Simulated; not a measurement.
**ZnIn2Cl4: further runs on a relaxed guess**

Aim: for this structure of ZnIn2Cl4, compute bands, density of states and charges, tighten the relaxation, test it by its phonons and get the carriers' masses.

Computed with an electronic-structure code (DFT PBE, scalar-relativistic, plane waves, PAW, unless a step's input says otherwise).

2 further runs of the same task are left out: 1 that didn't finish, 1 set aside as unsound or not needed.

### Step 1. The starting structure

It takes space group I4/mmm (No. 139, tetragonal). The conventional cell has a = 7.447 Å, b = 7.447 Å, c = 8.196 Å, α = 90.00°, β = 90.00°, γ = 90.00°. Zn (site symmetry 4/mmm) has 4 Cl at 2.36 Å as nearest neighbours. In (site symmetry -4m2) has 8 Cl at 3.35 Å as nearest neighbours. Cl (site symmetry m2m) is surrounded by 1 Zn at 2.36 Å and 4 In at 3.35 Å.

As a file:

```
Zn In Cl
1.0
    -3.72328    3.72328    4.09820
     3.72328   -3.72328    4.09820
     3.72328    3.72328   -4.09820
Zn In Cl
1 2 4
Direct
  0.00000 0.00000 0.00000
  0.75000 0.25000 0.50000
  0.25000 0.75000 0.50000
  0.22402 0.22402 0.44804
  0.22402 0.77598 0.00000
  0.77598 0.77598 0.55195
  0.77598 0.22402 0.00000
```

The cell was relaxed beforehand at this level, from a generated guess; it needn't be the stable form of this composition. At a tolerance of 0.02 Å it has space group I4/mmm (No. 139); it has 32.46 Å³/atom, an uncorrected energy of -0.92 eV/atom over the elements.

### Step 2. Electronic structure at the relaxed geometry

Input file input.yaml:

```yaml
crystal:
  lattice:
    - [-3.7232842, 3.7232842, 4.0981992]
    - [3.7232842, -3.7232842, 4.0981992]
    - [3.7232842, 3.7232842, -4.0981992]
  atoms:
    - { symbol: Zn, position: [0.0, 0.0, 0.0] }
    - { symbol: In, position: [0.75, 0.25, 0.5] }
    - { symbol: In, position: [0.25, 0.75, 0.5] }
    - { symbol: Cl, position: [0.2240225, 0.2240225, 0.448045] }
    - { symbol: Cl, position: [0.2240225, 0.7759775, 0.0] }
    - { symbol: Cl, position: [0.7759775, 0.7759775, 0.551955] }
    - { symbol: Cl, position: [0.7759775, 0.2240225, 0.0] }
basis:
  ecutwfc: 420
kpoints:
  mp_grid: { grid: [6, 6, 6] }
  band_path:
    path:
      - [[0.0, 0.0, 0.0], [0.0, 0.0, 0.5], [0.25, 0.25, 0.25], [0.0, 0.5, 0.0], [0.0, 0.0, 0.0], [0.5, 0.5, -0.5], [0.45635085, 0.54364915, -0.45635085]]
      - [[-0.45635085, 0.45635085, 0.45635085], [0.0, 0.0, 0.0]]
      - [[0.0, 0.0, 0.5], [-0.41270169, 0.41270169, 0.5]]
      - [[0.5, 0.5, -0.41270169], [0.5, 0.5, -0.5]]
    npoints: 14
hamiltonian:
  xc: pbe
scf:
  occupations: { method: gaussian, width: 0.02 }
  n_extra_bands: 17
output:
  forces: true
  stress: true
  eigenvalues: true
  populations: true
  dos: { projected: true, de: 0.02, nscf_kmesh: { grid: [9, 9, 9] } }
  bader: true
```

Started as:

```bash
$ dft run input.yaml --threads 4 --pin off --max-ram 8192MiB --backend cpu --events-out ev --progress --plain --runs-dir out
```

Log:

```text
Warning: RAYON_NUM_THREADS=4 ignored (pool sized by the plan → 4); use --threads N
scf.n_extra_bands = 17 over 33 filled bands (N_el = 66.0): the run solves 50 bands
Engine: dft, aarch64-unknown-linux-gnu
Pseudopotentials: kind: paw
Pseudopotential: Zn, paw, valence charge 12, recommended cutoff 420 eV (normal), Zn.paw
Pseudopotential: In, paw, valence charge 13, recommended cutoff 420 eV (normal), In.paw
Pseudopotential: Cl, paw, valence charge 7, recommended cutoff 420 eV (normal), Cl.paw
Functional definition: PBE
  parameter kappa = 0.804
  parameter beta = 0.06672455060314922
  exchange = pbe_x(kappa = kappa, mu = beta*pi^2/3)
  correlation = pbe_c(beta = beta)
Crystal: 7 atoms, lattice volume = 227.251 Å³
Basis set: ecut = 420 eV, 4453 PW (Γ), exchange–correlation on 90×90×90 points (8 copies of the dense FFT grid, shifted against one another)
Bands: 50, of which v1, the nominal top of the filled ones, is band 33 counted from 1 (32 counted from 0)
Symmetry: 16 space group operations
Space group: I4/mmm (ITA 139), of the structure as read, at distance tolerance 6.1e-5 Å
k-points: 30 of 216
Non-local potential: Zn, projectors of the file, l = 0: 2, l = 1: 2, l = 2: 3, l = 3: 1
Non-local potential: In, projectors of the file, l = 0: 2, l = 1: 2, l = 2: 2, l = 3: 2
Non-local potential: Cl, projectors of the file, l = 0: 2, l = 1: 2, l = 2: 2
PAW form: soft (Blöchl's): semilocal exchange-correlation on the pseudo side does not see the compensation charge
PAW one-centre angular grid: Zn, 590 points (default); XC on 64 Gauss nodes
PAW one-centre angular grid: In, 590 points (default); XC on 64 Gauss nodes
PAW one-centre angular grid: Cl, 110 points (default); XC on 64 Gauss nodes
Initial density: superposition of atomic densities (neutral atoms: chi_scale 0, normalization atom), corrected by the library's trained network
Initial wavefunctions: pseudopotential atomic-orbital guess
Functional: x = pbe(κ = 0.804, μ = 0.2195149727645171), c = pbe(β = 0.06672455060314922)
SCF iter   1: F=—  HF=-18838.972643 eV  |F-HF|=—  |Δ(HF+E_count)|=         —  Δρ=1.97e-3  dr2=3.40e-2  ethr=1.77e-3  ⟨swp⟩=8.0  Hψ=7476  notcnv=0  defer=113
preconditioner: auto → Resta (q_TF=auto, 2.220 Å⁻¹)  ε∞=2.9  [insulator: Δε(μ)=2.226 eV  Ē_g=14.426 eV  σ=0.020 eV  W_gap=1.00  n_scr=42 (ndim 8)  ℏωp=20.0 eV  f_vac=0.158  D(μ)=0.00/eV (n_scr^D=0)  ε∞_Penn≈2.9]
SCF iter   2: F=—  HF=-18838.963648 eV  |F-HF|=—  |Δ(HF+E_count)|=   8.99e-3  Δρ=9.79e-4  dr2=5.08e-3  ethr=5.16e-5  ⟨swp⟩=2.4  Hψ=2848  notcnv=0  defer=268
SCF iter   3: F=—  HF=-18838.963572 eV  |F-HF|=—  |Δ(HF+E_count)|=   7.62e-5  Δρ=6.32e-4  dr2=1.75e-3  ethr=7.70e-6  ⟨swp⟩=2.0  Hψ=2038  notcnv=0  defer=268
SCF iter   4: F=—  HF=-18838.963583 eV  |F-HF|=—  |Δ(HF+E_count)|=   1.08e-5  Δρ=2.22e-4  dr2=3.00e-4  ethr=2.66e-6  ⟨swp⟩=2.0  Hψ=2024  notcnv=0  defer=268
SCF iter   5: F=—  HF=-18838.963761 eV  |F-HF|=—  |Δ(HF+E_count)|=   1.78e-4  Δρ=6.68e-5  dr2=2.70e-5  ethr=4.55e-7  ⟨swp⟩=2.0  Hψ=2006  notcnv=0  defer=268
SCF iter   6: F=—  HF=-18838.963748 eV  |F-HF|=—  |Δ(HF+E_count)|=   1.33e-5  Δρ=1.52e-5  dr2=9.30e-7  ethr=4.08e-8  ⟨swp⟩=2.0  Hψ=1729  notcnv=0  defer=268
SCF iter   7: F=—  HF=-18838.963748 eV  |F-HF|=—  |Δ(HF+E_count)|=   3.64e-7  Δρ=7.19e-6  dr2=1.25e-7  ethr=1.41e-9  ⟨swp⟩=2.0  Hψ=1840  notcnv=0  defer=268
SCF iter   8: F=-18838.963748 eV  HF=-18838.963748 eV  |F-HF|=2.33e-10  |Δ(HF+E_count)|=   2.26e-8  Δρ=1.03e-6  dr2=4.69e-9  ethr=1.52e-10  ⟨swp⟩=13.3  Hψ=7936  notcnv=0
SCF 1 converged in 8 iterations: F = -18838.963748 eV  dr2 = 4.69e-9
NSCF: frozen V_eff on 130 k-points
NSCF: frozen V_eff on 75 k-points
SCF converged after 8 iterations
Free energy (F): -18838.963748 eV
Harris-Foulkes:  -18838.963748 eV  (|F-HF|=2.33e-10)
Internal energy: -18838.963748 eV  (E = F + TS)
E sigma→0 (E₀):  -18838.963748 eV
Fermi energy:    3.619370 eV
--- Per-component energies (eV) ---
  E_band       = -344.209325
  E_kinetic    = 1247.743613
  E_local      = -6512.666283  (includes V_loc(G=0)·N_el)
  E_nonlocal   = 1463.487251
  E_hartree    = 2584.290611
  E_xc         = -995.329435
  E_vxc        = -735.623866  (∫ρ·V_xc dr)
  E_paw        = -12765.089330  (= ΣΔE_a)
  E_vpaw       = -975.729883  (= ΣTr[D̂ρ^β])
  E_aug_tail   = 0.000060  (compensation charges beyond the density's cutoff)
  E_ewald      = -3861.400235
  E_smearing   = -0.000000  (= −TS)
  E_closure    = -0.000000  (closes the sum)
  Σ components = -18838.963748   (vs F -18838.963748, Δ=0.00e0)
--- Forces (eV/Å), atoms counted from 1 ---
  atom   1  Zn    -0.00000000    -0.00000000     0.00000000
  atom   2  In    -0.00000000    -0.00000000     0.00000000
  atom   3  In     0.00000000    -0.00000000    -0.00000000
  atom   4  Cl    -0.00266192    -0.00266192     0.00000000
  atom   5  Cl     0.00266192    -0.00266192     0.00000000
  atom   6  Cl     0.00266192     0.00266192     0.00000000
  atom   7  Cl    -0.00266192     0.00266192    -0.00000000
  max |Σ_I F_I| component: 1.56e-17 eV/Å
--- Stress (GPa, compression-positive) ---
       -0.009171      -0.000000      -0.000000
       -0.000000      -0.009171       0.000000
       -0.000000       0.000000      -0.009501
  P = ⅓ Tr σ = -0.0093 GPa (-0.093 kbar)
--- Band table (eV; the first three rows and the last of 30) ---
  k-point 0: bands = ["-12.0990", "-11.6807", "-11.6807", "-11.5210", "-10.6774", "-10.6547", "-10.6546", "-10.6451", "-10.6385", "-10.6385", "-10.6280", "-10.5884", "-10.5865", "-10.5865", "-3.9175", "-3.8378", "-3.7495", "-3.7495", "-3.6897", "-2.1045", "-1.0837", "-1.0837", "-0.9613", "-0.2935", "-0.2935", "-0.2434", "0.0522", "0.2531", "0.5444", "0.5444", "0.8551", "1.1978", "1.4412", "5.2761", "6.2921", "6.9877", "7.6649", "7.6649", "7.7865", "7.7865", "9.2824", "9.2942", "10.3685", "10.3685", "10.7792", "11.0101", "11.2752", "12.5659", "12.5659", "12.5791"]
  k-point 1: bands = ["-12.0788", "-11.6913", "-11.6705", "-11.5226", "-10.6773", "-10.6550", "-10.6544", "-10.6462", "-10.6391", "-10.6384", "-10.6282", "-10.6037", "-10.5978", "-10.5877", "-3.9072", "-3.8467", "-3.7510", "-3.7467", "-3.6857", "-2.0762", "-1.1409", "-1.0198", "-0.8499", "-0.6439", "-0.5189", "-0.3964", "0.1811", "0.4469", "0.7600", "0.8323", "1.0171", "1.0950", "1.3443", "5.4522", "6.3942", "6.7518", "7.1544", "7.4587", "7.6944", "7.8544", "9.0612", "9.3658", "10.2474", "10.6057", "11.0737", "11.1986", "11.4281", "11.9097", "12.6142", "12.6345"]
  k-point 2: bands = ["-12.0333", "-11.7165", "-11.6491", "-11.5265", "-10.6773", "-10.6559", "-10.6539", "-10.6484", "-10.6404", "-10.6388", "-10.6384", "-10.6287", "-10.6163", "-10.5904", "-3.8869", "-3.8638", "-3.7540", "-3.7410", "-3.6784", "-2.0030", "-1.3780", "-0.9727", "-0.8649", "-0.6164", "-0.5636", "-0.5294", "0.2110", "0.4002", "0.7532", "0.8397", "1.0621", "1.4537", "1.7646", "5.6744", "6.3546", "6.4947", "6.5831", "6.7725", "7.7502", "8.1021", "8.6699", "9.3491", "10.4897", "11.0050", "11.0051", "11.3719", "11.4272", "11.9178", "12.2347", "12.8116"]
  k-point 29: bands = ["-12.0122", "-11.6960", "-11.6960", "-11.4118", "-10.6769", "-10.6582", "-10.6582", "-10.6538", "-10.6535", "-10.6527", "-10.6487", "-10.6409", "-10.6409", "-10.6302", "-3.8957", "-3.8366", "-3.7448", "-3.7379", "-3.7379", "-2.2141", "-2.2056", "-1.8253", "-0.8506", "-0.8506", "0.2345", "0.6792", "0.6792", "0.7334", "0.7334", "1.1524", "1.3993", "2.3454", "2.4962", "4.7425", "5.6135", "5.6135", "5.9885", "6.1823", "6.1823", "7.5763", "7.7655", "8.9092", "10.7184", "10.7184", "11.3900", "11.5880", "11.7799", "11.7799", "12.3580", "12.3580"]
--- Löwdin populations: 7 sites ---
  site symbol       q [e]
     0     Zn     10.6702
     1     In     12.6767
     2     In     12.6767
     3     Cl      7.4350
     4     Cl      7.4350
     5     Cl      7.4350
     6     Cl      7.4350
  spilling = 0.003578 (of n_electrons = 66.000000)
--- Bader charges: 7 sites ---
  site symbol  charge [e]  shift [e]
     0     Zn      1.1008     0.0026
     1     In      0.7915     0.0000
     2     In      0.7915     0.0000
     3     Cl     -0.6710     0.0006
     4     Cl     -0.6710     0.0006
     5     Cl     -0.6710     0.0006
     6     Cl     -0.6710     0.0006
  estimated error of the sums over rays = 1.5e-4 e
```

Wall time 26 s (4 threads of Arm Neoverse V2, shared host); peak memory 1.1 GiB.

By site:

```tsv
atom	Löwdin electrons	Bader charge (e)	Bader volume (Å³)
Zn1	10.67	+1.10	15.3
In2	12.68	+0.79	31.4
In3	12.68	+0.79	31.4
Cl4	7.43	-0.67	32.5
Cl5	7.43	-0.67	32.5
Cl6	7.43	-0.67	32.5
Cl7	7.43	-0.67	32.5
```

The Löwdin counts miss 0.24 of the 66 electrons, which the atomic orbitals do not span, so they are no charges.

bands.tsv at the labelled points (eV, zero at the valence-band top; the bands nearest the gap):

```tsv
point	band 30	band 31	band 32	band 33	band 34	band 35	band 36	band 37
Γ	-1.95	-1.64	-1.30	-1.05	2.78	3.80	4.49	5.17
X	-1.83	-1.58	-0.71	-0.38	3.03	3.68	3.91	3.95
P	-1.88	-1.54	-0.44	-0.44	3.41	3.95	4.14	4.31
N	-1.67	-1.19	-0.72	-0.60	3.30	3.50	3.76	4.36
Γ	-1.95	-1.64	-1.30	-1.05	2.78	3.80	4.49	5.17
M	-1.34	-1.10	-0.15	0.00	2.25	3.12	3.12	3.49
S	-1.36	-1.11	-0.18	-0.03	2.29	3.15	3.16	3.51
S0	-1.36	-1.11	-0.18	-0.03	2.29	3.15	3.16	3.51
Γ	-1.95	-1.64	-1.30	-1.05	2.78	3.80	4.49	5.17
X	-1.83	-1.58	-0.71	-0.38	3.03	3.68	3.91	3.95
R	-1.39	-1.13	-0.21	-0.05	2.34	3.12	3.26	3.53
G	-1.39	-1.13	-0.21	-0.05	2.34	3.12	3.26	3.53
M	-1.34	-1.10	-0.15	0.00	2.25	3.12	3.12	3.49
```

Highest filled and lowest empty level along the path:

```
distance (1/Å)  highest filled (eV)  lowest empty (eV)
          0.00                -1.05               2.78
          0.17                -1.13               2.91
          0.34                -0.92               3.16
          0.51                -0.45               3.08
          0.65                -0.38               3.05
          0.76                -0.37               3.16
          0.87                -0.39               3.33
          0.98                -0.44               3.41
          1.10                -0.47               3.40
          1.22                -0.53               3.36
          1.34                -0.59               3.31
          1.48                -0.68               3.30
          1.65                -1.14               3.12
          1.81                -1.09               2.88
          1.97                -1.05               2.78
          2.19                -1.06               2.89
          2.41                -0.71               3.14
          2.63                -0.09               2.45
          2.75                 0.00               2.25
          2.77                -0.01               2.25
          2.79                -0.01               2.27
          2.81                -0.03               2.29
          2.98                -0.30               2.71
          3.20                -0.95               3.25
          3.42                -1.11               2.91
          3.58                -0.38               3.03
          3.72                -0.35               3.02
          3.86                -0.27               2.90
          4.00                -0.13               2.50
          4.08                -0.05               2.33
          4.11                -0.02               2.29
          4.14                -0.01               2.26
          4.17                 0.00               2.25
```

States per cell in windows of 1 eV, from dos.tsv and pdos.tsv (zero at the valence-band top):

| from | to | total | Zn 3d | In 5s | In 5p | Cl 3p |
| --- | --- | --- | --- | --- | --- | --- |
| -6 | -5 | 0.00 | 0.00 | 0.00 | 0.00 | 0.00 |
| -5 | -4 | 3.39 | 0.23 | 0.64 | 0.06 | 1.87 |
| -4 | -3 | 6.75 | 0.06 | 1.11 | 0.28 | 5.13 |
| -3 | -2 | 7.09 | 0.08 | 0.19 | 0.58 | 6.18 |
| -2 | -1 | 7.57 | 0.21 | 0.40 | 0.16 | 6.74 |
| -1 | 0 | 3.20 | 0.01 | 1.50 | 0.06 | 1.59 |
| 0 | 1 | 0.00 | 0.00 | 0.00 | 0.00 | 0.00 |
| 1 | 2 | 0.00 | 0.00 | 0.00 | 0.00 | 0.00 |
| 2 | 3 | 0.37 | 0.00 | 0.00 | 0.20 | 0.04 |
| 3 | 4 | 5.87 | 0.01 | 0.04 | 3.23 | 0.82 |
| 4 | 5 | 6.15 | 0.00 | 0.03 | 4.40 | 0.60 |
| 5 | 6 | 3.42 | 0.00 | 0.02 | 2.07 | 0.21 |
| 6 | 7 | 0.65 | 0.00 | 0.00 | 0.17 | 0.01 |
| 7 | 8 | 2.91 | 0.00 | 0.00 | 0.11 | 0.04 |

A further 38 or so states lie below the table's range.

### Step 3. Variant: ecutwfc 58.8 Ry, mp_grid.shift [0.5, 0.5, 0.5]

Input file input.yaml:

```yaml
crystal:
  lattice:
    - [-3.7232842, 3.7232842, 4.0981992]
    - [3.7232842, -3.7232842, 4.0981992]
    - [3.7232842, 3.7232842, -4.0981992]
  atoms:
    - { symbol: Zn, position: [0.0, 0.0, 0.0] }
    - { symbol: In, position: [0.75, 0.25, 0.5] }
    - { symbol: In, position: [0.25, 0.75, 0.5] }
    - { symbol: Cl, position: [0.2240225, 0.2240225, 0.448045] }
    - { symbol: Cl, position: [0.2240225, 0.7759775, 0.0] }
    - { symbol: Cl, position: [0.7759775, 0.7759775, 0.551955] }
    - { symbol: Cl, position: [0.7759775, 0.2240225, 0.0] }
basis:
  ecutwfc: "58.8 Ry"
kpoints:
  mp_grid: { grid: [6, 6, 6], shift: [0.5, 0.5, 0.5] }
hamiltonian:
  xc: pbe
scf:
  occupations: { method: gaussian, width: 0.02 }
output:
  forces: true
  eigenvalues: true
  stress: true
```

Started as:

```bash
$ dft run input.yaml --threads 4 --pin off --max-ram 8192MiB --backend cpu --events-out ev --progress --plain --runs-dir out
```

Log:

```text
Warning: RAYON_NUM_THREADS=4 ignored (pool sized by the plan → 4); use --threads N
[... 10 set-up lines as earlier in the session ...]
Crystal: 7 atoms, lattice volume = 227.251 Å³
Basis set: ecut = 800.0147556320471 eV, 11707 PW (Γ), exchange–correlation on 128×128×128 points (8 copies of the dense FFT grid, shifted against one another)
Bands: 40, of which v1, the nominal top of the filled ones, is band 33 counted from 1 (32 counted from 0)
[... 2 set-up lines as earlier in the session ...]
k-points: 28 of 216
[... 10 set-up lines as earlier in the session ...]
SCF iter   1: F=—  HF=-18838.975766 eV  |F-HF|=—  |Δ(HF+E_count)|=         —  Δρ=1.88e-3  dr2=3.28e-2  ethr=1.77e-3  ⟨swp⟩=9.1  Hψ=4981  notcnv=0
preconditioner: auto → Resta (q_TF=auto, 2.220 Å⁻¹)  ε∞=3.9  [insulator: Δε(μ)=2.509 eV  Ē_g=11.820 eV  σ=0.020 eV  W_gap=1.00  n_scr=42 (ndim 8)  ℏωp=20.0 eV  f_vac=0.159  D(μ)=0.00/eV (n_scr^D=0)  ε∞_Penn≈3.9]
SCF iter   2: F=—  HF=-18838.970399 eV  |F-HF|=—  |Δ(HF+E_count)|=   5.37e-3  Δρ=1.05e-3  dr2=6.70e-3  ethr=4.97e-5  ⟨swp⟩=3.0  Hψ=2081  notcnv=0  defer=43
SCF iter   3: F=—  HF=-18838.970112 eV  |F-HF|=—  |Δ(HF+E_count)|=   2.86e-4  Δρ=6.41e-4  dr2=2.15e-3  ethr=1.02e-5  ⟨swp⟩=2.0  Hψ=1751  notcnv=0  defer=18
automatic band count: iteration 3 solves 39 bands in place of 40: the levels show a gap, and the empty bands left out lie too high to hold charge; the band table lists the bands solved (type scf.n_extra_bands for more)
SCF iter   4: F=—  HF=-18838.970010 eV  |F-HF|=—  |Δ(HF+E_count)|=   1.03e-4  Δρ=2.53e-4  dr2=3.86e-4  ethr=3.27e-6  ⟨swp⟩=2.0  Hψ=1740  notcnv=0  defer=18
SCF iter   5: F=—  HF=-18838.970185 eV  |F-HF|=—  |Δ(HF+E_count)|=   1.75e-4  Δρ=8.26e-5  dr2=4.13e-5  ethr=5.85e-7  ⟨swp⟩=2.0  Hψ=1723  notcnv=0  defer=18
SCF iter   6: F=—  HF=-18838.970238 eV  |F-HF|=—  |Δ(HF+E_count)|=   5.26e-5  Δρ=2.11e-5  dr2=2.57e-6  ethr=6.25e-8  ⟨swp⟩=2.0  Hψ=1647  notcnv=0  defer=18
SCF iter   7: F=—  HF=-18838.970238 eV  |F-HF|=—  |Δ(HF+E_count)|=   8.00e-7  Δρ=8.50e-6  dr2=2.38e-7  ethr=3.89e-9  ⟨swp⟩=2.0  Hψ=1543  notcnv=0  defer=18
SCF iter   8: F=-18838.970238 eV  HF=-18838.970238 eV  |F-HF|=1.91e-9  |Δ(HF+E_count)|=   7.10e-8  Δρ=1.42e-6  dr2=9.85e-9  ethr=1.52e-10  ⟨swp⟩=6.9  Hψ=4754  notcnv=0
SCF 1 converged in 8 iterations: F = -18838.970238 eV  dr2 = 9.85e-9
SCF converged after 8 iterations
Free energy (F): -18838.970238 eV
Harris-Foulkes:  -18838.970238 eV  (|F-HF|=1.91e-9)
Internal energy: -18838.970238 eV  (E = F + TS)
E sigma→0 (E₀):  -18838.970238 eV
Fermi energy:    3.651239 eV
--- Per-component energies (eV) ---
  E_band       = -344.281346
  E_kinetic    = 1247.905656
  E_local      = -6513.095635  (includes V_loc(G=0)·N_el)
  E_nonlocal   = 1463.760699
  E_hartree    = 2584.634564
  E_xc         = -995.368854
  E_vxc        = -735.655992  (∫ρ·V_xc dr)
  E_paw        = -12765.406472  (= ΣΔE_a)
  E_vpaw       = -976.464264  (= ΣTr[D̂ρ^β])
  E_aug_tail   = 0.000040  (compensation charges beyond the density's cutoff)
  E_ewald      = -3861.400235
  E_smearing   = -0.000000  (= −TS)
  E_closure    = -0.000000  (closes the sum)
  Σ components = -18838.970238   (vs F -18838.970238, Δ=0.00e0)
--- Forces (eV/Å), atoms counted from 1 ---
  atom   1  Zn    -0.00000000    -0.00000000     0.00000000
  atom   2  In    -0.00000000     0.00000000     0.00000000
  atom   3  In     0.00000000    -0.00000000    -0.00000000
  atom   4  Cl    -0.00335136    -0.00335136     0.00000000
  atom   5  Cl     0.00335136    -0.00335136     0.00000000
  atom   6  Cl     0.00335136     0.00335136     0.00000000
  atom   7  Cl    -0.00335136     0.00335136    -0.00000000
  max |Σ_I F_I| component: 1.73e-18 eV/Å
--- Stress (GPa, compression-positive) ---
       -0.012523      -0.000000      -0.000000
       -0.000000      -0.012523       0.000000
       -0.000000       0.000000      -0.009758
  P = ⅓ Tr σ = -0.0116 GPa (-0.116 kbar)
--- Band table (eV; the first three rows and the last of 28) ---
  k-point 0: bands = ["-12.0742", "-11.6910", "-11.6729", "-11.5177", "-10.6754", "-10.6560", "-10.6556", "-10.6478", "-10.6415", "-10.6411", "-10.6327", "-10.6069", "-10.6013", "-10.5926", "-3.9100", "-3.8501", "-3.7541", "-3.7502", "-3.6915", "-2.0826", "-1.1335", "-1.0895", "-1.0024", "-0.6466", "-0.4627", "-0.3082", "0.1964", "0.4509", "0.7816", "0.9234", "1.0895", "1.1094", "1.3444", "5.4876", "6.4261", "6.7297", "7.0945", "7.3950", "7.6139"]
  k-point 1: bands = ["-12.0314", "-11.7129", "-11.6543", "-11.5249", "-10.6754", "-10.6568", "-10.6552", "-10.6510", "-10.6412", "-10.6410", "-10.6380", "-10.6327", "-10.6179", "-10.5951", "-3.8902", "-3.8675", "-3.7568", "-3.7454", "-3.6826", "-2.0035", "-1.3622", "-1.0711", "-0.8451", "-0.6537", "-0.4960", "-0.4631", "0.2181", "0.3360", "0.6925", "0.8293", "1.0719", "1.5428", "1.8079", "5.7120", "6.3462", "6.4874", "6.5997", "6.8736", "7.6631"]
  k-point 2: bands = ["-12.0069", "-11.7265", "-11.6447", "-11.5289", "-10.6756", "-10.6593", "-10.6556", "-10.6550", "-10.6486", "-10.6410", "-10.6391", "-10.6332", "-10.6280", "-10.5963", "-3.8829", "-3.8734", "-3.7582", "-3.7431", "-3.6786", "-1.9409", "-1.5177", "-1.1189", "-0.7465", "-0.5760", "-0.5402", "-0.3243", "0.0367", "0.5289", "0.5372", "0.6542", "0.9288", "1.8383", "2.1229", "5.6109", "6.2733", "6.4514", "6.4746", "6.6565", "7.6942"]
  k-point 27: bands = ["-12.0120", "-11.7017", "-11.6908", "-11.4250", "-10.6782", "-10.6590", "-10.6542", "-10.6541", "-10.6536", "-10.6523", "-10.6461", "-10.6420", "-10.6420", "-10.6313", "-3.8968", "-3.8444", "-3.7437", "-3.7426", "-3.7379", "-2.1939", "-2.1387", "-1.7680", "-0.8735", "-0.8003", "0.1894", "0.5563", "0.6327", "0.6943", "0.7333", "1.0727", "1.3553", "2.2309", "2.3872", "4.9153", "5.7143", "5.7642", "6.0664", "6.2645", "6.2863"]
```

Run time: 8 s. Hardware: 4 threads of Arm Neoverse V2, shared host; peak memory 1.3 GiB.

```tsv
run	ending	energy change	pressure (GPa)	gap (eV)	force (eV/Å)	cycles	time
step 2	converged	0	0.0	2.25	0.00	8	26 s
variant	converged	-0.9 meV/atom	0.0	2.53	0.00	8	8 s
```

Changing the cutoff and k-point mesh moves the energy by -0.9 meV/atom, and the gap on the mesh goes from 2.25 to 2.53 eV. More than one kind of setting changed, and this run alone doesn't tell their shares apart. A gap read on a mesh depends on which points the mesh holds, and a coarse mesh shifts the density too.

[end of part 1 of 3]
